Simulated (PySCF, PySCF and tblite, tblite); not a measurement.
# C7H12O: conformers and averaged spectra, part 2 of 4

PySCF and tblite. Atoms count from 0. The steps go on from the part before.

## (8) Shieldings, conformer 1: PBE0/pcSseg-1

What the job is given:

```
{"job": {"xc": "PBE0", "basis": "pcSseg-1", "kind": "nmr", "pop": true}, "charge": 0, "multiplicity": 1}
C      2.994933    -0.129486     0.311096
C      1.877546    -0.141678    -0.416351
C      0.488329    -0.009878     0.124895
C     -0.362327    -1.251404    -0.167955
C     -1.793923    -1.045949     0.301701
O     -2.374721     0.096055    -0.268842
C     -1.673592     1.268725     0.049199
C     -0.233400     1.220900    -0.436479
H      2.963460    -0.015962     1.400144
H      3.980911    -0.232155    -0.149912
H      1.950671    -0.257925    -1.506763
H      0.554445     0.105630     1.223283
H     -0.366830    -1.442303    -1.255365
H      0.073803    -2.139915     0.316558
H     -1.813726    -0.970241     1.410420
H     -2.428620    -1.899098     0.018797
H     -1.689324     1.436208     1.147838
H     -2.220056     2.101611    -0.418250
H     -0.229413     1.174658    -1.539429
H      0.296685     2.142882    -0.147620
```

Log:

```text
coarse grid: 16128 points
cycle   1  E = -348.5724267091  dE =  9.737e-01  |g| = 5.867e-01  |ddm| = 3.878e+00
cycle   2  E = -348.5261826285  dE =  4.624e-02  |g| = 7.893e-01  |ddm| = 1.270e+00
cycle   3  E = -348.6446043286  dE = -1.184e-01  |g| = 9.708e-02  |ddm| = 8.180e-01
cycle   4  E = -348.6462328204  dE = -1.628e-03  |g| = 3.202e-02  |ddm| = 9.364e-02
cycle   5  E = -348.6464673962  dE = -2.346e-04  |g| = 6.800e-03  |ddm| = 3.172e-02
cycle   6  E = -348.6464759573  dE = -8.561e-06  |g| = 2.292e-03  |ddm| = 7.460e-03
final grid: 154128 points
cycle   7  E = -348.7071205522  dE = -4.750e-05  |g| = 1.245e-02  |ddm| = 3.752e-02
cycle   8  E = -348.7070930388  dE =  2.751e-05  |g| = 1.748e-02  |ddm| = 2.098e-02
cycle   9  E = -348.7071529176  dE = -5.988e-05  |g| = 1.450e-03  |ddm| = 1.255e-02
cycle  10  E = -348.7071533694  dE = -4.518e-07  |g| = 2.336e-04  |ddm| = 1.528e-03
cycle  11  E = -348.7071533790  dE = -9.659e-09  |g| = 7.916e-05  |ddm| = 3.025e-04
cycle  12  E = -348.7071533803  dE = -1.295e-09  |g| = 2.435e-05  |ddm| = 9.567e-05
cycle  13  E = -348.7071533805  dE = -1.426e-10  |g| = 2.779e-06  |ddm| = 2.346e-05
converged SCF energy = -348.7071533805

GIAO shielding tensors (ppm)
atom      isotropic    diamagn.    paramagn.     s11        s22        s33       span
  0 C       63.422     253.824    -190.402    -47.637     84.129    153.776    201.413
  1 C       30.816     254.898    -224.082    -94.202     43.593    143.057    237.259
  2 C      139.675     246.974    -107.299    125.010    131.787    162.227     37.217
  3 C      149.512     249.122     -99.610    139.693    151.157    157.687     17.994
  4 C      115.860     244.664    -128.804     91.396    101.376    154.808     63.413
  5 O      288.093     394.392    -106.300    228.780    296.583    338.915    110.136
  6 C      115.860     244.642    -128.781     91.363    101.349    154.868     63.505
  7 C      149.584     249.111     -99.527    139.822    151.144    157.786     17.964
  8 H       25.929      31.392      -5.463     22.445     24.997     30.345      7.900
  9 H       26.096      27.822      -1.727     23.308     24.779     30.200      6.892
 10 H       25.444      31.207      -5.763     22.991     24.372     28.970      5.979
 11 H       29.551      34.396      -4.845     26.775     28.504     33.374      6.599
 12 H       29.979      31.632      -1.653     26.499     28.648     34.790      8.291
 13 H       30.159      31.429      -1.270     26.323     28.492     35.663      9.341
 14 H       28.045      29.779      -1.734     23.297     27.613     33.224      9.927
 15 H       27.378      28.059      -0.681     22.844     26.401     32.889     10.045
 16 H       28.045      29.768      -1.723     23.297     27.612     33.227      9.930
 17 H       27.378      28.048      -0.670     22.846     26.400     32.888     10.042
 18 H       29.981      31.631      -1.651     26.489     28.651     34.802      8.312
 19 H       30.155      31.411      -1.257     26.322     28.477     35.664      9.343
```

It took 33 s on 1 thread of Arm Neoverse V2, shared host; peak memory 1 GiB.

Key values: HOMO -7.27 eV, LUMO 0.31 eV; dipole 1.10 D.

Orbitals, density, ELF and potential are computed afterwards from the orbital file.

Frontier orbitals at PBE0/pcSseg-1, with the share of their density that lies nearest to each atom:

```
orbital  energy (eV)                                                  lies on
   HOMO        -7.27  O5 57 %; C3, C7 about 6 % each; H14, H16 about 6 % each
   LUMO         0.31       C0, C1 about 31 % each; H8, H9, H10 about 9 % each
```

ELF in a plane through or near 11 of the atoms.

Ten even steps from '0' (0.00) to '9' (1.00):
```
0000000000000000000000000000
0000000000000000000000000000
0000000000000000000000000000
0000000000004750004300000000
0000000000049991059990000000
0000000010039993179992000000
0000001464006976669970000000
0000122577202537845400000000
0002787688544967726321000000
0007999487393471155885100000
0007999477394471155885100000
0002787688544967726421000000
0000122577202618725400000000
0000001464006966669960000000
0000000010039993179992000000
0000000000049991059990000000
0000000000004740004410000000
0000000000000000000000000000
0000000000000000000000000000
0000000000000000000000000000
```
The map spans 13.2 Å across and 9.5 Å up, centred on the molecule. Atoms in the plane (x, y in Å): C2 (-0.5, 0.0), C3 (0.3, -1.2), C4 (1.7, -1.2), O5 (2.4, 0.0), C6 (1.7, 1.2), C7 (0.3, 1.2), H9 (-4.0, 0.0), H13 (-0.2, -2.2), H15 (2.3, -2.0), H17 (2.3, 2.0), H19 (-0.2, 2.2).

On the surface of density 0.002 e/bohr³ the electrostatic potential runs from -1.53 V near O5 to 0.70 V near H8.

## (9) Single-point energy, conformer 1: PBE0/def2-TZVP

The job, as its differences from that of step 8:

```diff
@@ -1,2 +1,2 @@
-{"job": {"xc": "PBE0", "basis": "pcSseg-1", "kind": "nmr", "pop": true}, "charge": 0, "multiplicity": 1}
+{"job": {"xc": "PBE0", "basis": "def2-TZVP", "kind": "sp"}, "charge": 0, "multiplicity": 1}
 C      2.994933    -0.129486     0.311096
```

Log:

```text
coarse grid: 16128 points
cycle   1  E = -348.8097767887  dE =  9.608e-01  |g| = 6.149e-01  |ddm| = 3.207e+00
cycle   2  E = -348.7461591581  dE =  6.362e-02  |g| = 8.620e-01  |ddm| = 1.768e+00
cycle   3  E = -348.8880949381  dE = -1.419e-01  |g| = 1.097e-01  |ddm| = 1.281e+00
cycle   4  E = -348.8901273586  dE = -2.032e-03  |g| = 3.907e-02  |ddm| = 1.132e-01
cycle   5  E = -348.8904706784  dE = -3.433e-04  |g| = 8.213e-03  |ddm| = 4.158e-02
cycle   6  E = -348.8904835187  dE = -1.284e-05  |g| = 2.561e-03  |ddm| = 9.528e-03
cycle   7  E = -348.8904849793  dE = -1.461e-06  |g| = 6.689e-04  |ddm| = 2.152e-03
final grid: 154128 points
cycle   8  E = -348.8750812299  dE = -1.096e-04  |g| = 1.191e-02  |ddm| = 1.140e-01
cycle   9  E = -348.8750544638  dE =  2.677e-05  |g| = 1.681e-02  |ddm| = 2.186e-02
cycle  10  E = -348.8751098300  dE = -5.537e-05  |g| = 1.857e-03  |ddm| = 1.310e-02
cycle  11  E = -348.8751105572  dE = -7.273e-07  |g| = 4.037e-04  |ddm| = 2.060e-03
cycle  12  E = -348.8751105888  dE = -3.153e-08  |g| = 1.775e-04  |ddm| = 5.073e-04
cycle  13  E = -348.8751105958  dE = -6.991e-09  |g| = 5.493e-05  |ddm| = 1.777e-04
cycle  14  E = -348.8751105965  dE = -7.016e-10  |g| = 1.099e-05  |ddm| = 5.599e-05
converged SCF energy = -348.8751105965
```

Wall time 30 s (1 thread of Arm Neoverse V2, shared host); peak memory 1.2 GiB.

In short: HOMO -7.28 eV, LUMO 0.25 eV; dipole 0.99 D.

## (10) Shieldings, conformer 2: PBE0/pcSseg-1

What the job is given:

```
{"job": {"xc": "PBE0", "basis": "pcSseg-1", "kind": "nmr", "pop": false}, "charge": 0, "multiplicity": 1}
C     -2.822720    -0.301898    -0.228489
C     -1.897081     0.435039     0.387347
C     -0.426285     0.154097     0.462779
C      0.395150     1.322060    -0.099323
C      1.882737     1.015258    -0.023392
O      2.203455    -0.183718    -0.675769
C      1.534555    -1.286245    -0.124041
C      0.023433    -1.137255    -0.212689
H     -2.575808    -1.228559    -0.754287
H     -3.873928    -0.002063    -0.227835
H     -2.212954     1.356945     0.893478
H     -0.169748     0.075128     1.539730
H      0.111969     1.486890    -1.152648
H      0.175075     2.254301     0.447358
H      2.196606     0.965487     1.041956
H      2.474900     1.807616    -0.505316
H      1.833960    -1.421073     0.938008
H      1.876736    -2.173343    -0.677552
H     -0.267747    -1.115782    -1.276849
H     -0.467450    -2.012204     0.244496
```

Log:

```text
coarse grid: 16128 points
cycle   1  E = -348.5695352585  dE =  9.868e-01  |g| = 5.916e-01  |ddm| = 3.914e+00
cycle   2  E = -348.5192792418  dE =  5.026e-02  |g| = 8.040e-01  |ddm| = 1.305e+00
cycle   3  E = -348.6431237465  dE = -1.238e-01  |g| = 9.425e-02  |ddm| = 8.447e-01
cycle   4  E = -348.6446193939  dE = -1.496e-03  |g| = 3.384e-02  |ddm| = 9.442e-02
cycle   5  E = -348.6448783002  dE = -2.589e-04  |g| = 7.511e-03  |ddm| = 3.557e-02
cycle   6  E = -348.6448888966  dE = -1.060e-05  |g| = 2.591e-03  |ddm| = 9.230e-03
cycle   7  E = -348.6448905021  dE = -1.606e-06  |g| = 5.987e-04  |ddm| = 2.568e-03
final grid: 154128 points
cycle   8  E = -348.7062987805  dE = -4.810e-05  |g| = 1.212e-02  |ddm| = 3.697e-02
cycle   9  E = -348.7062735166  dE =  2.526e-05  |g| = 1.693e-02  |ddm| = 2.069e-02
cycle  10  E = -348.7063292810  dE = -5.576e-05  |g| = 1.504e-03  |ddm| = 1.249e-02
cycle  11  E = -348.7063297662  dE = -4.852e-07  |g| = 2.433e-04  |ddm| = 1.587e-03
cycle  12  E = -348.7063297767  dE = -1.053e-08  |g| = 9.419e-05  |ddm| = 2.995e-04
cycle  13  E = -348.7063297784  dE = -1.722e-09  |g| = 4.171e-05  |ddm| = 1.091e-04
cycle  14  E = -348.7063297788  dE = -4.138e-10  |g| = 9.980e-06  |ddm| = 3.998e-05
converged SCF energy = -348.7063297788

GIAO shielding tensors (ppm)
atom      isotropic    diamagn.    paramagn.     s11        s22        s33       span
  0 C       65.674     254.830    -189.156    -46.527     74.862    168.688    215.215
  1 C       31.944     254.335    -222.391    -91.553     41.527    145.858    237.411
  2 C      144.704     248.947    -104.243    129.836    142.943    161.333     31.497
  3 C      148.888     250.181    -101.293    139.705    148.385    158.574     18.870
  4 C      115.063     244.057    -128.994     91.030    100.557    153.603     62.572
  5 O      284.448     394.630    -110.181    225.497    295.890    331.957    106.460
  6 C      115.477     243.594    -128.116     90.466    101.013    154.953     64.488
  7 C      154.388     249.966     -95.579    144.966    153.902    164.294     19.328
  8 H       26.071      32.072      -6.001     22.725     24.205     31.283      8.558
  9 H       25.977      27.614      -1.636     23.618     24.788     29.526      5.908
 10 H       25.130      30.653      -5.523     22.899     24.090     28.401      5.502
 11 H       29.488      33.005      -3.517     26.179     28.121     34.165      7.987
 12 H       30.183      31.793      -1.610     26.814     28.740     34.995      8.181
 13 H       30.008      31.680      -1.672     25.987     28.185     35.852      9.865
 14 H       28.051      29.434      -1.383     23.059     27.717     33.377     10.318
 15 H       27.361      27.971      -0.610     22.631     26.475     32.978     10.347
 16 H       28.028      29.517      -1.489     23.293     27.540     33.250      9.957
 17 H       27.293      28.160      -0.867     22.590     26.490     32.800     10.209
 18 H       29.966      32.781      -2.815     26.079     29.056     34.762      8.683
 19 H       29.986      32.220      -2.234     25.714     28.419     35.825     10.110
```

It took 25 s on 1 thread of Arm Neoverse V2, shared host; peak memory 1.1 GiB.

This run: HOMO -7.23 eV, LUMO 0.37 eV; dipole 1.21 D.

## (11) Single-point energy, conformer 2: PBE0/def2-TZVP

The job, as its differences from that of step 10:

```diff
@@ -1,2 +1,2 @@
-{"job": {"xc": "PBE0", "basis": "pcSseg-1", "kind": "nmr", "pop": false}, "charge": 0, "multiplicity": 1}
+{"job": {"xc": "PBE0", "basis": "def2-TZVP", "kind": "sp"}, "charge": 0, "multiplicity": 1}
 C     -2.822720    -0.301898    -0.228489
```

Log:

```text
coarse grid: 16128 points
cycle   1  E = -348.8072039569  dE =  9.738e-01  |g| = 6.200e-01  |ddm| = 3.215e+00
cycle   2  E = -348.7381553847  dE =  6.905e-02  |g| = 8.790e-01  |ddm| = 1.929e+00
cycle   3  E = -348.8871094879  dE = -1.490e-01  |g| = 1.062e-01  |ddm| = 1.428e+00
cycle   4  E = -348.8889605675  dE = -1.851e-03  |g| = 4.080e-02  |ddm| = 1.157e-01
cycle   5  E = -348.8893294791  dE = -3.689e-04  |g| = 9.238e-03  |ddm| = 4.534e-02
cycle   6  E = -348.8893467389  dE = -1.726e-05  |g| = 2.469e-03  |ddm| = 1.114e-02
cycle   7  E = -348.8893481153  dE = -1.376e-06  |g| = 6.905e-04  |ddm| = 2.326e-03
final grid: 154128 points
cycle   8  E = -348.8743396691  dE = -1.092e-04  |g| = 1.189e-02  |ddm| = 1.122e-01
cycle   9  E = -348.8743159699  dE =  2.370e-05  |g| = 1.643e-02  |ddm| = 2.171e-02
cycle  10  E = -348.8743680545  dE = -5.208e-05  |g| = 1.682e-03  |ddm| = 1.301e-02
cycle  11  E = -348.8743686014  dE = -5.469e-07  |g| = 3.993e-04  |ddm| = 2.303e-03
cycle  12  E = -348.8743686345  dE = -3.307e-08  |g| = 1.195e-04  |ddm| = 5.968e-04
cycle  13  E = -348.8743686372  dE = -2.747e-09  |g| = 5.034e-05  |ddm| = 1.422e-04
cycle  14  E = -348.8743686378  dE = -6.021e-10  |g| = 1.105e-05  |ddm| = 4.336e-05
converged SCF energy = -348.8743686378
```

Run time: 29 s. Hardware: 1 thread of Arm Neoverse V2, shared host; peak memory 1.2 GiB.

Key values: HOMO -7.23 eV, LUMO 0.30 eV; dipole 1.15 D.

## (12) Shieldings, conformer 3: PBE0/pcSseg-1

What the job is given:

```
{"job": {"xc": "PBE0", "basis": "pcSseg-1", "kind": "nmr", "pop": false}, "charge": 0, "multiplicity": 1}
C      0.263152     2.171278     1.076568
C      0.005309     0.909320     1.423752
C      0.525378    -0.353297     0.789391
C      1.277769    -0.159009    -0.529996
C      0.325867     0.113675    -1.687920
O     -0.653811    -0.885837    -1.804116
C     -1.443355    -0.991063    -0.648351
C     -0.606687    -1.369192     0.563051
H      0.897963     2.428365     0.223923
H     -0.154671     3.006729     1.644137
H     -0.642669     0.738995     2.294346
H      1.222318    -0.794399     1.526698
H      2.023785     0.648000    -0.449980
H      1.835480    -1.083356    -0.753387
H      0.873133     0.131509    -2.642467
H     -0.158580     1.102835    -1.563075
H     -2.206125    -1.757157    -0.853832
H     -1.973393    -0.033776    -0.457956
H     -1.247101    -1.447029     1.457527
H     -0.168909    -2.365912     0.388652
```

Log:

```text
coarse grid: 16128 points
cycle   1  E = -348.5672660043  dE =  9.750e-01  |g| = 5.901e-01  |ddm| = 3.891e+00
cycle   2  E = -348.5197884571  dE =  4.748e-02  |g| = 7.948e-01  |ddm| = 1.304e+00
cycle   3  E = -348.6405181543  dE = -1.207e-01  |g| = 9.214e-02  |ddm| = 8.419e-01
cycle   4  E = -348.6419198967  dE = -1.402e-03  |g| = 3.410e-02  |ddm| = 9.079e-02
cycle   5  E = -348.6421808400  dE = -2.609e-04  |g| = 7.588e-03  |ddm| = 3.523e-02
cycle   6  E = -348.6421916195  dE = -1.078e-05  |g| = 2.236e-03  |ddm| = 8.894e-03
cycle   7  E = -348.6421928070  dE = -1.187e-06  |g| = 4.821e-04  |ddm| = 2.251e-03
final grid: 154128 points
cycle   8  E = -348.7033212427  dE = -5.225e-05  |g| = 1.212e-02  |ddm| = 4.121e-02
cycle   9  E = -348.7032947227  dE =  2.652e-05  |g| = 1.709e-02  |ddm| = 2.105e-02
cycle  10  E = -348.7033517372  dE = -5.701e-05  |g| = 1.448e-03  |ddm| = 1.287e-02
cycle  11  E = -348.7033521774  dE = -4.402e-07  |g| = 3.120e-04  |ddm| = 1.559e-03
cycle  12  E = -348.7033521962  dE = -1.882e-08  |g| = 1.040e-04  |ddm| = 3.618e-04
cycle  13  E = -348.7033521983  dE = -2.092e-09  |g| = 5.215e-05  |ddm| = 1.303e-04
cycle  14  E = -348.7033521990  dE = -6.654e-10  |g| = 8.746e-06  |ddm| = 4.942e-05
converged SCF energy = -348.7033521990

GIAO shielding tensors (ppm)
atom      isotropic    diamagn.    paramagn.     s11        s22        s33       span
  0 C       61.515     255.233    -193.718    -56.054     73.274    167.326    223.380
  1 C       33.790     255.932    -222.142    -86.465     44.445    143.389    229.854
  2 C      149.167     246.334     -97.167    135.170    151.698    160.632     25.462
  3 C      157.207     249.114     -91.908    146.962    157.959    166.699     19.736
  4 C      121.100     245.345    -124.245     95.364    102.139    165.796     70.432
  5 O      290.299     394.735    -104.437    239.062    295.672    336.161     97.099
  6 C      119.908     245.192    -125.285     95.033    102.011    162.680     67.648
  7 C      150.509     249.597     -99.088    141.189    150.748    159.590     18.402
  8 H       25.976      32.189      -6.213     22.443     24.552     30.933      8.490
  9 H       25.674      28.356      -2.682     22.871     24.776     29.373      6.502
 10 H       25.354      31.305      -5.951     23.041     24.653     28.369      5.328
 11 H       28.869      31.299      -2.429     25.221     25.942     35.446     10.224
 12 H       29.619      31.779      -2.160     25.600     28.178     35.079      9.479
 13 H       29.516      30.822      -1.306     25.664     27.480     35.405      9.741
 14 H       27.788      28.765      -0.978     23.030     26.878     33.454     10.424
 15 H       27.665      30.912      -3.246     22.819     28.334     31.842      9.023
 16 H       27.743      28.349      -0.606     22.984     26.643     33.601     10.618
 17 H       27.931      30.103      -2.172     24.114     27.591     32.089      7.975
 18 H       30.198      31.308      -1.110     26.356     28.137     36.101      9.745
 19 H       29.411      30.919      -1.508     26.278     26.951     35.004      8.727
```

It took 26 s on 1 thread of Arm Neoverse V2, shared host; peak memory 1.3 GiB.

This run: HOMO -6.97 eV, LUMO 0.20 eV; dipole 1.32 D.

## (13) Single-point energy, conformer 3: PBE0/def2-TZVP

The job, as its differences from that of step 12:

```diff
@@ -1,2 +1,2 @@
-{"job": {"xc": "PBE0", "basis": "pcSseg-1", "kind": "nmr", "pop": false}, "charge": 0, "multiplicity": 1}
+{"job": {"xc": "PBE0", "basis": "def2-TZVP", "kind": "sp"}, "charge": 0, "multiplicity": 1}
 C      0.263152     2.171278     1.076568
```

Log:

```text
coarse grid: 16128 points
cycle   1  E = -348.8040413773  dE =  9.626e-01  |g| = 6.191e-01  |ddm| = 3.217e+00
cycle   2  E = -348.7385699372  dE =  6.547e-02  |g| = 8.688e-01  |ddm| = 1.826e+00
cycle   3  E = -348.8837206409  dE = -1.452e-01  |g| = 1.036e-01  |ddm| = 1.343e+00
cycle   4  E = -348.8854426499  dE = -1.722e-03  |g| = 4.092e-02  |ddm| = 1.066e-01
cycle   5  E = -348.8858101922  dE = -3.675e-04  |g| = 9.610e-03  |ddm| = 4.128e-02
cycle   6  E = -348.8858285359  dE = -1.834e-05  |g| = 2.312e-03  |ddm| = 1.106e-02
cycle   7  E = -348.8858297883  dE = -1.252e-06  |g| = 4.823e-04  |ddm| = 2.432e-03
final grid: 154128 points
cycle   8  E = -348.8707351941  dE = -1.179e-04  |g| = 1.185e-02  |ddm| = 1.485e-01
cycle   9  E = -348.8707101662  dE =  2.503e-05  |g| = 1.656e-02  |ddm| = 2.200e-02
cycle  10  E = -348.8707634379  dE = -5.327e-05  |g| = 1.683e-03  |ddm| = 1.195e-02
cycle  11  E = -348.8707639799  dE = -5.420e-07  |g| = 4.670e-04  |ddm| = 2.218e-03
cycle  12  E = -348.8707640247  dE = -4.479e-08  |g| = 1.547e-04  |ddm| = 6.608e-04
cycle  13  E = -348.8707640299  dE = -5.150e-09  |g| = 6.077e-05  |ddm| = 1.801e-04
cycle  14  E = -348.8707640307  dE = -8.934e-10  |g| = 1.261e-05  |ddm| = 5.716e-05
converged SCF energy = -348.8707640307
```

Run time: 32 s. Hardware: 1 thread of Arm Neoverse V2, shared host; peak memory 1.2 GiB.

This run: HOMO -6.96 eV, LUMO 0.13 eV; dipole 1.27 D.

(Continued in part 3 of 4.)
